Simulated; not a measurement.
# Nd2As3W: what a guessed cell relaxes into, part 2 of 3

The task: take a trial cell of Nd2As3W to zero force and stress.

DFT PBE, scalar-relativistic, plane waves, PAW; 4f electrons in the core of a trivalent norm-conserving potential. The steps go on from the part before.

### 3 Rough relaxation on the coarse mesh

input.yaml

```yaml
crystal:
  lattice:
    - [4.01965317, 0.0, 0.0]
    - [-2.00982658, 3.48112176, 0.0]
    - [0.0, 0.0, 10.41394584]
  atoms:
    - { symbol: Nd, position: [0.0, 0.0, 0.31788686] }
    - { symbol: Nd, position: [0.0, 0.0, 0.68211314] }
    - { symbol: As, position: [0.5, 0.0, 0.0] }
    - { symbol: As, position: [0.0, 0.5, 0.0] }
    - { symbol: As, position: [0.5, 0.5, 0.0] }
    - { symbol: W, position: [0.0, 0.0, 0.5] }
basis:
  ecutwfc: 660
kpoints:
  mp_grid: { grid: [6, 6, 2] }
hamiltonian:
  xc: pbe
  pseudopotentials:
    kind: paw
    paw: { Nd: "pseudopotentials/pbe/nc/lanthanide_3plus/Nd.nc.paw" }
scf:
  occupations: { method: gaussian, width: 0.1 }
  lower_state_search: "off"
output:
  forces: true
  stress: true
  eigenvalues: true
relax:
  adjacent_minimum: "off"
  f_tol: 0.04
  max_steps: 70
  cell: { stress_tol: 0.4 }
```

Launch:

```console
> dft run input.yaml --threads 1 --pin off --max-ram 2560MiB --backend cpu --events-out ev --progress --plain --runs-dir out
```

Log:

```text
Warning: RAYON_NUM_THREADS=1 ignored (pool sized by the plan → 1); use --threads N
Nd: read from a norm-conserving record beside PAW files; such a site has no one-centre terms, and under a hybrid no exact exchange with its core (scaled_semilocal), whatever hamiltonian.pseudopotentials.frozen_core_exchange says
Engine: dft, x86_64-unknown-linux-gnu
Pseudopotentials: kind: paw
Pseudopotential: Nd, nc, valence charge 11, recommended cutoff 653.07327 eV (normal), <dir>
Pseudopotential: As, paw, valence charge 15, recommended cutoff 420 eV (normal), As.paw
Pseudopotential: W, paw, valence charge 14, recommended cutoff 420 eV (normal), W.paw
Functional definition: PBE
  parameter kappa = 0.804
  parameter beta = 0.06672455060314922
  exchange = pbe_x(kappa = kappa, mu = beta*pi^2/3)
  correlation = pbe_c(beta = beta)
Crystal: 6 atoms, lattice volume = 145.721 Å³
Basis set: ecut = 660 eV, 5689 PW (Γ), exchange–correlation on 72×72×180 points (8 copies of the dense FFT grid, shifted against one another)
Bands: 49, of which v1, the nominal top of the filled ones, is band 41 counted from 1 (40 counted from 0)
Symmetry: 24 space group operations
Space group: P6/mmm (ITA 191), of the structure as read, at distance tolerance 5.3e-5 Å
k-points: 14 of 72
Non-local potential: Nd, projectors of the file, l = 0: 2, l = 1: 2, l = 2: 2, l = 3: 1
Non-local potential: As, projectors of the file, l = 0: 2, l = 1: 2, l = 2: 3, l = 3: 1
Non-local potential: W, projectors of the file, l = 0: 3, l = 1: 2, l = 2: 2, l = 3: 1
PAW form: soft (Blöchl's): semilocal exchange-correlation on the pseudo side does not see the compensation charge
PAW one-centre angular grid: As, 590 points (default); XC on 64 Gauss nodes
PAW one-centre angular grid: W, 590 points (default); XC on 64 Gauss nodes
Initial density: superposition of atomic densities (chi_scale 0.1, normalization cell, long waves kept (reshape's long-wave potential 0.80 eV rms))
Initial wavefunctions: pseudopotential atomic-orbital guess
Functional: x = pbe(κ = 0.804, μ = 0.2195149727645171), c = pbe(β = 0.06672455060314922)
SCF iter   1: F=—  HF=-27035.149299 eV  |F-HF|=—  |Δ(HF+E_count)|=         —  Δρ=1.43e-1  dr2=4.04e2  ethr=3.10e-3  ⟨swp⟩=6.7  Hψ=3137  notcnv=0
preconditioner: auto → Kerker (q_TF=auto, 2.474 Å⁻¹)  [metal: Δε(μ)=0.069 eV  Ē_g=6.809 eV  σ=0.100 eV  W_gap=0.37  n_scr=38 (ndim 8)  ℏωp=16.0 eV  f_vac=0.000  D(μ)=7.89/eV (n_scr^D=70)]
SCF iter   2: F=—  HF=-27011.198689 eV  |F-HF|=—  |Δ(HF+E_count)|=    2.40e1  Δρ=6.93e-2  dr2=1.25e2  ethr=3.10e-3  ⟨swp⟩=4.8  Hψ=1662  notcnv=0  defer=22
SCF iter   3: F=—  HF=-27001.310248 eV  |F-HF|=—  |Δ(HF+E_count)|=    9.89e0  Δρ=2.35e-2  dr2=6.56e0  ethr=3.10e-3  ⟨swp⟩=5.4  Hψ=1808  notcnv=0  defer=24
SCF iter   4: F=—  HF=-27000.760756 eV  |F-HF|=—  |Δ(HF+E_count)|=   5.49e-1  Δρ=1.49e-2  dr2=6.03e-1  ethr=3.10e-3  ⟨swp⟩=3.7  Hψ=1497  notcnv=0  defer=31
SCF iter   5: F=—  HF=-27000.658455 eV  |F-HF|=—  |Δ(HF+E_count)|=   1.02e-1  Δρ=6.12e-3  dr2=5.05e-1  ethr=7.45e-4  ⟨swp⟩=3.8  Hψ=1269  notcnv=0  defer=33
SCF iter   6: F=—  HF=-27000.624214 eV  |F-HF|=—  |Δ(HF+E_count)|=   3.42e-2  Δρ=2.60e-3  dr2=2.28e-2  ethr=6.24e-4  ⟨swp⟩=2.2  Hψ=808  notcnv=0  defer=33
SCF iter   7: F=—  HF=-27000.620874 eV  |F-HF|=—  |Δ(HF+E_count)|=   3.34e-3  Δρ=8.46e-4  dr2=1.89e-3  ethr=2.82e-5  ⟨swp⟩=2.0  Hψ=1221  notcnv=0  defer=33
SCF iter   8: F=—  HF=-27000.620889 eV  |F-HF|=—  |Δ(HF+E_count)|=   1.51e-5  Δρ=3.37e-4  dr2=4.16e-4  ethr=2.34e-6  ⟨swp⟩=2.0  Hψ=1175  notcnv=0  defer=33
SCF iter   9: F=—  HF=-27000.620901 eV  |F-HF|=—  |Δ(HF+E_count)|=   1.25e-5  Δρ=1.24e-4  dr2=1.31e-4  ethr=5.14e-7  ⟨swp⟩=2.0  Hψ=753  notcnv=0  defer=33
SCF iter  10: F=—  HF=-27000.620890 eV  |F-HF|=—  |Δ(HF+E_count)|=   1.14e-5  Δρ=3.77e-5  dr2=9.07e-6  ethr=1.62e-7  ⟨swp⟩=1.6  Hψ=693  notcnv=0  defer=33
SCF iter  11: F=—  HF=-27000.620799 eV  |F-HF|=—  |Δ(HF+E_count)|=   9.08e-5  Δρ=1.08e-5  dr2=3.64e-7  ethr=1.12e-8  ⟨swp⟩=2.0  Hψ=954  notcnv=0  defer=33
SCF iter  12: F=-27000.620799 eV  HF=-27000.620799 eV  |F-HF|=7.52e-9  |Δ(HF+E_count)|=   5.04e-8  Δρ=2.21e-6  dr2=1.47e-8  ethr=1.23e-10  ⟨swp⟩=15.3  Hψ=4024  notcnv=0
SCF 1 converged in 12 iterations: F = -27000.620799 eV  dr2 = 1.47e-8
relax step   1: F+E_penalty+E_count = -27000.62079899 eV  Δ(F+E_penalty+E_count) = +0.000e0 eV  max|allowed force component| = 3.105e1 eV/Å  Δτ_max = 0.0000 Å  P = +87.278 GPa  Ω = 145.721 Å³  (12 SCF iters, dr2 threshold 1.00e-7 eV, accepted)
Crystal: 6 atoms, lattice volume = 154.594 Å³
Basis set: ecut = 660 eV, 5967 PW (Γ), exchange–correlation on 72×72×180 points (8 copies of the dense FFT grid, shifted against one another)
Initial density: handed on by an earlier stage of this run
Initial wavefunctions: those handed on with the density
SCF iter   1: F=—  HF=-27016.178928 eV  |F-HF|=—  |Δ(HF+E_count)|=         —  Δρ=7.20e-2  dr2=6.39e1  ethr=3.10e-3  ⟨swp⟩=8.1  Hψ=3023  notcnv=0
preconditioner: auto → Kerker (q_TF=auto, 2.450 Å⁻¹)  [metal: Δε(μ)=0.012 eV  Ē_g=5.628 eV  σ=0.100 eV  W_gap=0.07  n_scr=38 (ndim 8)  ℏωp=14.4 eV  f_vac=0.000  D(μ)=6.98/eV (n_scr^D=50)]
SCF iter   2: F=—  HF=-27012.037864 eV  |F-HF|=—  |Δ(HF+E_count)|=    4.14e0  Δρ=1.53e-2  dr2=1.83e0  ethr=3.10e-3  ⟨swp⟩=4.2  Hψ=1676  notcnv=0  defer=30
SCF iter   3: F=—  HF=-27011.894355 eV  |F-HF|=—  |Δ(HF+E_count)|=   1.44e-1  Δρ=9.60e-3  dr2=6.99e-1  ethr=2.26e-3  ⟨swp⟩=1.2  Hψ=801  notcnv=0  defer=29
SCF iter   4: F=—  HF=-27011.805392 eV  |F-HF|=—  |Δ(HF+E_count)|=   8.90e-2  Δρ=2.51e-3  dr2=9.84e-2  ethr=8.64e-4  ⟨swp⟩=2.6  Hψ=805  notcnv=0  defer=29
SCF iter   5: F=—  HF=-27011.795641 eV  |F-HF|=—  |Δ(HF+E_count)|=   9.75e-3  Δρ=1.56e-3  dr2=2.99e-2  ethr=1.22e-4  ⟨swp⟩=2.5  Hψ=1246  notcnv=0  defer=27
SCF iter   6: F=—  HF=-27011.792732 eV  |F-HF|=—  |Δ(HF+E_count)|=   2.91e-3  Δρ=7.38e-4  dr2=2.12e-3  ethr=3.69e-5  ⟨swp⟩=1.9  Hψ=713  notcnv=0  defer=27
SCF iter   7: F=—  HF=-27011.792426 eV  |F-HF|=—  |Δ(HF+E_count)|=   3.06e-4  Δρ=3.09e-4  dr2=3.11e-4  ethr=2.62e-6  ⟨swp⟩=2.1  Hψ=935  notcnv=0  defer=27
SCF iter   8: F=—  HF=-27011.792346 eV  |F-HF|=—  |Δ(HF+E_count)|=   8.03e-5  Δρ=6.56e-5  dr2=4.39e-5  ethr=3.84e-7  ⟨swp⟩=2.2  Hψ=919  notcnv=0  defer=27
SCF iter   9: F=—  HF=-27011.792342 eV  |F-HF|=—  |Δ(HF+E_count)|=   3.35e-6  Δρ=2.09e-5  dr2=6.04e-6  ethr=5.42e-8  ⟨swp⟩=2.0  Hψ=756  notcnv=0  defer=27
SCF iter  10: F=-27011.792342 eV  HF=-27011.792342 eV  |F-HF|=1.44e-7  |Δ(HF+E_count)|=   2.93e-7  Δρ=4.72e-6  dr2=1.77e-7  ethr=7.41e-10  ⟨swp⟩=12.0  Hψ=3717  notcnv=0
SCF 2 converged in 10 iterations: F = -27011.792342 eV  dr2 = 1.77e-7
relax step   2: F+E_penalty+E_count = -27011.79234199 eV  Δ(F+E_penalty+E_count) = -1.117e1 eV  max|allowed force component| = 1.086e1 eV/Å  Δτ_max = 0.1950 Å  P = +49.856 GPa  Ω = 154.594 Å³  energy of the carried Pulay correction = -3.054e-4 eV  (10 SCF iters, dr2 threshold 6.00e-7 eV, accepted)
Crystal: 6 atoms, lattice volume = 172.780 Å³
Basis set: ecut = 660 eV, 6591 PW (Γ), exchange–correlation on 72×72×180 points (8 copies of the dense FFT grid, shifted against one another)
SCF iter   1: F=—  HF=-27018.800251 eV  |F-HF|=—  |Δ(HF+E_count)|=         —  Δρ=3.39e-2  dr2=2.09e1  ethr=3.10e-3  ⟨swp⟩=9.2  Hψ=3185  notcnv=0
preconditioner: auto → Kerker (q_TF=auto, 2.405 Å⁻¹)  [metal: Δε(μ)=0.025 eV  Ē_g=5.132 eV  σ=0.100 eV  W_gap=0.14  n_scr=38 (ndim 8)  ℏωp=13.7 eV  f_vac=0.000  D(μ)=7.34/eV (n_scr^D=50)]
SCF iter   2: F=—  HF=-27018.039971 eV  |F-HF|=—  |Δ(HF+E_count)|=   7.60e-1  Δρ=1.63e-2  dr2=6.36e0  ethr=3.10e-3  ⟨swp⟩=2.9  Hψ=946  notcnv=0  defer=7
SCF iter   3: F=—  HF=-27017.725022 eV  |F-HF|=—  |Δ(HF+E_count)|=   3.15e-1  Δρ=4.64e-3  dr2=7.76e-2  ethr=3.10e-3  ⟨swp⟩=2.6  Hψ=973  notcnv=0  defer=10
SCF iter   4: F=—  HF=-27017.718963 eV  |F-HF|=—  |Δ(HF+E_count)|=   6.06e-3  Δρ=2.11e-3  dr2=6.09e-2  ethr=9.59e-5  ⟨swp⟩=2.4  Hψ=1014  notcnv=0  defer=23
SCF iter   5: F=—  HF=-27017.716233 eV  |F-HF|=—  |Δ(HF+E_count)|=   2.73e-3  Δρ=7.10e-4  dr2=4.24e-3  ethr=7.52e-5  ⟨swp⟩=1.5  Hψ=670  notcnv=0  defer=23
SCF iter   6: F=—  HF=-27017.715823 eV  |F-HF|=—  |Δ(HF+E_count)|=   4.10e-4  Δρ=3.48e-4  dr2=3.73e-4  ethr=5.23e-6  ⟨swp⟩=2.0  Hψ=1153  notcnv=0  defer=23
SCF iter   7: F=—  HF=-27017.715665 eV  |F-HF|=—  |Δ(HF+E_count)|=   1.57e-4  Δρ=1.72e-4  dr2=2.63e-4  ethr=4.60e-7  ⟨swp⟩=2.0  Hψ=1169  notcnv=0  defer=23
SCF iter   8: F=—  HF=-27017.715654 eV  |F-HF|=—  |Δ(HF+E_count)|=   1.13e-5  Δρ=5.82e-5  dr2=2.65e-5  ethr=3.25e-7  ⟨swp⟩=1.5  Hψ=673  notcnv=0  defer=25
SCF iter   9: F=—  HF=-27017.715652 eV  |F-HF|=—  |Δ(HF+E_count)|=   2.03e-6  Δρ=1.63e-5  dr2=9.68e-7  ethr=3.27e-8  ⟨swp⟩=2.0  Hψ=762  notcnv=0  defer=25
SCF iter  10: F=-27017.715652 eV  HF=-27017.715652 eV  |F-HF|=3.52e-8  |Δ(HF+E_count)|=   1.40e-7  Δρ=3.98e-6  dr2=7.30e-8  ethr=7.41e-10  ⟨swp⟩=12.6  Hψ=3237  notcnv=0
SCF 3 converged in 10 iterations: F = -27017.715652 eV  dr2 = 7.30e-8
relax step   3: F+E_penalty+E_count = -27017.71565188 eV  Δ(F+E_penalty+E_count) = -5.923e0 eV  max|allowed force component| = 6.325e0 eV/Å  Δτ_max = 0.0864 Å  P = +27.173 GPa  Ω = 172.780 Å³  energy of the carried Pulay correction = -8.785e-4 eV  (10 SCF iters, dr2 threshold 6.00e-7 eV, accepted)
[... from here on, the SCF cycles and remarks between the steps are left out ...]
relax step   4: F+E_penalty+E_count = -27021.36821826 eV  Δ(F+E_penalty+E_count) = -3.653e0 eV  max|allowed force component| = 3.287e0 eV/Å  Δτ_max = 0.1372 Å  P = +13.394 GPa  Ω = 188.915 Å³  energy of the carried Pulay correction = -1.335e-3 eV  (10 SCF iters, dr2 threshold 6.00e-7 eV, accepted)
relax step   5: F+E_penalty+E_count = -27023.61154653 eV  Δ(F+E_penalty+E_count) = -2.243e0 eV  max|allowed force component| = 2.174e0 eV/Å  Δτ_max = 0.1896 Å  P = +6.107 GPa  Ω = 198.859 Å³  energy of the carried Pulay correction = -1.596e-3 eV  (10 SCF iters, dr2 threshold 6.00e-7 eV, accepted)
relax step   6: F+E_penalty+E_count = -27025.03681769 eV  Δ(F+E_penalty+E_count) = -1.425e0 eV  max|allowed force component| = 1.657e0 eV/Å  Δτ_max = 0.1914 Å  P = +3.204 GPa  Ω = 201.703 Å³  energy of the carried Pulay correction = -1.668e-3 eV  (11 SCF iters, dr2 threshold 6.00e-7 eV, accepted)
relax step   7: F+E_penalty+E_count = -27026.10937664 eV  Δ(F+E_penalty+E_count) = -1.073e0 eV  max|allowed force component| = 1.452e0 eV/Å  Δτ_max = 0.1617 Å  P = +0.762 GPa  Ω = 210.844 Å³  energy of the carried Pulay correction = -1.891e-3 eV  (11 SCF iters, dr2 threshold 6.00e-7 eV, accepted)
relax step   8: F+E_penalty+E_count = -27026.68802097 eV  Δ(F+E_penalty+E_count) = -5.786e-1 eV  max|allowed force component| = 5.725e-1 eV/Å  Δτ_max = 0.1917 Å  P = +1.960 GPa  Ω = 205.587 Å³  energy of the carried Pulay correction = -1.764e-3 eV  (11 SCF iters, dr2 threshold 6.00e-7 eV, accepted)
relax step   9: F+E_penalty+E_count = -27026.85042710 eV  Δ(F+E_penalty+E_count) = -1.624e-1 eV  max|allowed force component| = 1.979e-1 eV/Å  Δτ_max = 0.1175 Å  P = +0.299 GPa  Ω = 213.290 Å³  energy of the carried Pulay correction = -1.949e-3 eV  (8 SCF iters, dr2 threshold 6.00e-7 eV, accepted)
relax step  10: F+E_penalty+E_count = -27026.85477934 eV  Δ(F+E_penalty+E_count) = -4.352e-3 eV  max|allowed force component| = 3.950e-2 eV/Å  Δτ_max = 0.0253 Å  P = -0.119 GPa  Ω = 214.931 Å³  energy of the carried Pulay correction = -1.988e-3 eV  (8 SCF iters, dr2 threshold 6.00e-7 eV, accepted)
relax step  11: F+E_penalty+E_count = -27027.13215400 eV  Δ(F+E_penalty+E_count) = -2.774e-1 eV  max|allowed force component| = 4.700e-2 eV/Å  Δτ_max = 0.0000 Å  P = +1.122 GPa  Ω = 214.931 Å³  stress off target by 1.71e0 GPa  SCF on the basis re-selected at this cell (its energy is not comparable with the rows above)  (6 SCF iters)
relax step  12: F+E_penalty+E_count = -27027.17824001 eV  Δ(F+E_penalty+E_count) = -4.609e-2 eV  max|allowed force component| = 2.294e-2 eV/Å  Δτ_max = 0.0251 Å  P = +0.021 GPa  Ω = 221.896 Å³  energy of the carried Pulay correction = -1.128e-4 eV  (8 SCF iters, dr2 threshold 6.00e-7 eV, accepted)
Basis set: ecut = 660 eV, 8521 PW (Γ), exchange–correlation on 96×96×150 points (8 copies of the dense FFT grid, shifted against one another)
iter 1 solved again at ethr=3.20e-7 eV; its pass at ethr=3.10e-3 eV (dr2=2.59e-4 eV) is discarded
SCF iter   1: F=—  HF=-27027.178379 eV  |F-HF|=—  |Δ(HF+E_count)|=         —  Δρ=2.68e-5  dr2=3.72e-8  ethr=3.20e-7  ⟨swp⟩=4.0  Hψ=4475  notcnv=0
eigensolver tolerance schedule: the retry pair's looser diagonalisation over-reported the residual by 6957.37 of it (diagonalisation noise at 2.54 of the residual, at the tolerance the schedule requests for it); recorded, not acted on — ethr = c·dr2/N_el stays at c = 1.0e-1
preconditioner: auto → LDOS  [metal: Δε(μ)=0.009 eV  Ē_g=5.312 eV  σ=0.100 eV  W_gap=0.05  n_scr=36 (ndim 8)  ℏωp=13.0 eV  f_vac=0.210  D(μ)=12.86/eV (n_scr^D=134)  β→1.0]
SCF iter   2: F=—  HF=-27027.178315 eV  |F-HF|=—  |Δ(HF+E_count)|=   6.34e-5  Δρ=1.91e-6  dr2=1.57e-8  ethr=4.59e-11  ⟨swp⟩=3.6  Hψ=1857  notcnv=0
SCF iter   3: F=-27027.178315 eV  HF=-27027.178315 eV  |F-HF|=5.42e-10  |Δ(HF+E_count)|=   1.25e-9  Δρ=1.29e-6  dr2=3.26e-9  ethr=4.74e-12  ⟨swp⟩=6.0  Hψ=3418  notcnv=0
SCF 13 converged in 3 iterations: F = -27027.178315 eV  dr2 = 3.26e-9
relax step  13: F+E_penalty+E_count = -27027.17831515 eV  Δ(F+E_penalty+E_count) = -7.515e-5 eV  max|allowed force component| = 2.297e-2 eV/Å  Δτ_max = 0.0000 Å  P = +0.020 GPa  Ω = 221.896 Å³  stress off target by 1.83e-1 GPa  SCF on the basis re-selected at this cell (its energy is not comparable with the rows above)  (3 SCF iters)
basis re-selected at this cell: Δ(F+E_penalty+E_count) = -7.515e-5 eV, ΔP = -0.001 GPa vs the last step (what re-selecting the basis moved, of the pressure what is left beyond the Pulay correction that the steps carried, after the strain that the cell walked since its last selection, with what the two solves' SCF thresholds leave and, on support functions, any second-order correction that the steps lacked; it is no measure of the basis error at this ecutwfc). The dense FFT grid was sized anew with the basis: this SCF ran on 48×48×75 points, the steps before it on 45×45×80, so part of this shift can come from that change (see relax.cell in the input reference). This SCF's stress stands 1.83e-1 GPa from its target on what of the cell is left free (relax.cell.stress_tol is 4.00e-1 GPa) and its largest allowed force component is 2.30e-2 eV/Å (relax.f_tol is 4.00e-2 eV/Å): within both
SCF converged after 3 iterations
Free energy (F): -27027.178315 eV
Harris-Foulkes:  -27027.178315 eV  (|F-HF|=5.42e-10)
Internal energy: -27027.114016 eV  (E = F + TS)
E sigma→0 (E₀):  -27027.146165 eV
Entropy (-TS):   -0.064299 eV (-10.717 meV/atom)
Fermi energy:    6.600667 eV
--- Per-component energies (eV) ---
  E_band       = -1382.915414
  E_kinetic    = 1234.937960
  E_local      = -12699.900525  (includes V_loc(G=0)·N_el)
  E_nonlocal   = -1899.376379
  E_hartree    = 6119.051592
  E_xc         = -1007.729911
  E_vxc        = -828.470977  (∫ρ·V_xc dr)
  E_paw        = -14068.203714  (= ΣΔE_a)
  E_vpaw       = 571.789586  (= ΣTr[D̂ρ^β])
  E_aug_tail   = -0.000024  (compensation charges beyond the density's cutoff)
  E_ewald      = -4705.893014
  E_smearing   = -0.064299  (= −TS)
  E_closure    = -0.000000  (closes the sum)
  Σ components = -27027.178315   (vs F -27027.178315, Δ=0.00e0)
--- Forces (eV/Å), atoms counted from 1 ---
  atom   1  Nd     0.00000000     0.00000000     0.02296962
  atom   2  Nd     0.00000000     0.00000000    -0.02296962
  atom   3  As     0.00000000    -0.00000000     0.00000000
  atom   4  As     0.00000000     0.00000000     0.00000000
  atom   5  As     0.00000000     0.00000000     0.00000000
  atom   6  W      0.00000000     0.00000000     0.00000000
  max |Σ_I F_I| component: 6.05e-30 eV/Å
--- Stress (GPa, compression-positive) ---
       -0.061752       0.000000       0.000000
        0.000000      -0.061752       0.000000
        0.000000       0.000000       0.182592
  P = ⅓ Tr σ = 0.0197 GPa (0.197 kbar)
--- Band table (eV; the first three rows and the last of 14) ---
  k-point 0: bands = ["-66.8994", "-31.4421", "-31.4415", "-31.4415", "-31.3400", "-30.5318", "-28.9409", "-28.9206", "-28.9206", "-28.8519", "-28.8519", "-28.8085", "-28.8043", "-28.7698", "-28.7698", "-28.7273", "-28.7273", "-28.7239", "-28.7139", "-28.6893", "-28.6893", "-12.8621", "-12.4902", "-12.4902", "-12.4164", "-12.4164", "-12.2204", "-6.5616", "-1.9920", "-1.9920", "0.5758", "2.2640", "2.2640", "2.5940", "4.1645", "5.4049", "5.9125", "5.9125", "6.0326", "6.0326", "6.6263", "6.6263", "8.5367", "9.1476", "9.1476", "9.1816", "9.6220", "9.6220", "10.0403"]
  k-point 1: bands = ["-66.8994", "-31.4743", "-31.4415", "-31.4415", "-31.3002", "-30.5397", "-28.9408", "-28.9206", "-28.9206", "-28.8519", "-28.8519", "-28.8085", "-28.8043", "-28.7698", "-28.7698", "-28.7273", "-28.7273", "-28.7239", "-28.7139", "-28.6893", "-28.6893", "-12.7221", "-12.4950", "-12.4950", "-12.4115", "-12.4115", "-12.3771", "-6.5540", "-1.9919", "-1.9919", "0.5759", "2.2335", "2.2335", "2.5192", "4.6863", "5.8078", "5.8078", "6.2480", "6.2480", "6.3975", "6.8109", "6.8226", "6.8226", "7.5138", "8.6781", "8.6781", "9.4035", "9.4035", "11.2061"]
  k-point 2: bands = ["-66.8994", "-31.4421", "-31.4416", "-31.4415", "-31.3398", "-30.5318", "-28.9362", "-28.9192", "-28.9136", "-28.8570", "-28.8525", "-28.8145", "-28.8021", "-28.7714", "-28.7692", "-28.7277", "-28.7269", "-28.7222", "-28.7149", "-28.6920", "-28.6899", "-12.8571", "-12.5025", "-12.4930", "-12.4220", "-12.4180", "-12.2195", "-6.4087", "-2.7701", "-2.0656", "1.3421", "2.4981", "2.6580", "2.8008", "4.3898", "5.4962", "5.6135", "5.9704", "5.9765", "6.1306", "6.5981", "6.6890", "8.2953", "8.7839", "8.8329", "9.3170", "9.3301", "9.5707", "10.1538"]
  k-point 13: bands = ["-66.8994", "-31.4735", "-31.4417", "-31.4417", "-31.3005", "-30.5395", "-28.9089", "-28.9029", "-28.9029", "-28.8591", "-28.8573", "-28.8573", "-28.7860", "-28.7860", "-28.7667", "-28.7294", "-28.7217", "-28.7217", "-28.7081", "-28.7081", "-28.6935", "-12.6964", "-12.5295", "-12.5295", "-12.4275", "-12.4275", "-12.3734", "-5.0853", "-5.0853", "-2.5262", "3.5179", "3.5179", "4.2041", "4.3328", "4.3328", "5.2326", "5.8874", "5.8874", "6.1055", "6.6162", "6.6162", "6.8579", "7.7944", "7.7944", "7.8816", "7.8816", "8.0653", "9.4371", "9.4371"]
--- Relaxed structure (11 steps of the walk, 11 accepted, 2 SCFs on fresh bases) ---
  F+E_penalty+E_count = -27027.17831515 eV   max|allowed force component| = 2.297e-2 eV/Å   (the final SCF, on the basis selected at the relaxed cell)
  cell:  # Å, volume = 221.8958 Å³
    - [5.372642649989796, -3.858413592175475e-9, 0.0]
    - [-2.6863213216534145, 4.652845022276116, 0.0]
    - [0.0, 0.0, 8.876516340554504]
  atoms:
    - { symbol: Nd, position: [5.6572719717843564e-36, 1.755319485283334e-35, 0.1959067988707256] }
    - { symbol: Nd, position: [1.6904760175936313e-35, 1.4095383565125605e-35, 0.8040932011292744] }
    - { symbol: As, position: [0.49999999999999994, 5.169878828456423e-26, -6.663078539601113e-19] }
    - { symbol: As, position: [0.0, 0.49999999999999994, -6.663078539601113e-19] }
    - { symbol: As, position: [0.5000000000000001, 0.5, -6.663078539601113e-19] }
    - { symbol: W, position: [2.7809233652112104e-35, -2.149125769114837e-35, 0.49999999999999994] }
```

It took 6.3 min on 1 thread of Intel Xeon at 2.50GHz (Skylake/Cascade Lake), shared host; peak memory 0.71 GiB.

Step by step:

| step | energy from step 1 (eV/cell) | largest force component (eV/Å) | pressure (GPa) | volume (Å³) |
| --- | --- | --- | --- | --- |
| 1 | 0.0000 | 31.0540 | 87.28 | 145.72 |
| 2 | -11.1715 | 10.8621 | 49.86 | 154.59 |
| 3 | -17.0949 | 6.3253 | 27.17 | 172.78 |
| 4 | -20.7474 | 3.2874 | 13.39 | 188.92 |
| 5 | -22.9907 | 2.1743 | 6.11 | 198.86 |
| 6 | -24.4160 | 1.6574 | 3.20 | 201.70 |
| 7 | -25.4886 | 1.4522 | 0.76 | 210.84 |
| 8 | -26.0672 | 0.5725 | 1.96 | 205.59 |
| 9 | -26.2296 | 0.1979 | 0.30 | 213.29 |
| 10 | -26.2340 | 0.0395 | -0.12 | 214.93 |
| 11 | -26.5114 | 0.0470 | 1.12 | 214.93 |
| 12 | -26.5574 | 0.0229 | 0.02 | 221.90 |
| 13 | -26.5575 | 0.0230 | 0.02 | 221.90 |

Step 1 is the start. Steps 11, 13 each repeat the geometry before them on a plane-wave basis chosen anew, so the energy can jump there without any move.

|  | before | after | change |
| --- | --- | --- | --- |
| a (Å) | 4.020 | 5.373 | +33.7 % |
| b (Å) | 4.020 | 5.373 | +33.7 % |
| c (Å) | 10.414 | 8.877 | -14.8 % |
| volume (Å³/atom) | 24.29 | 36.98 | +52.3 % |
| shortest distance (Å) | 1.897 | 2.686 | +41.6 % |
| space group (0.01 Å) | P6/mmm | P6/mmm | same |

The run keeps the 24 symmetry operations of the start, so it could not have lowered the symmetry.

(Continued in part 3 of 3.)
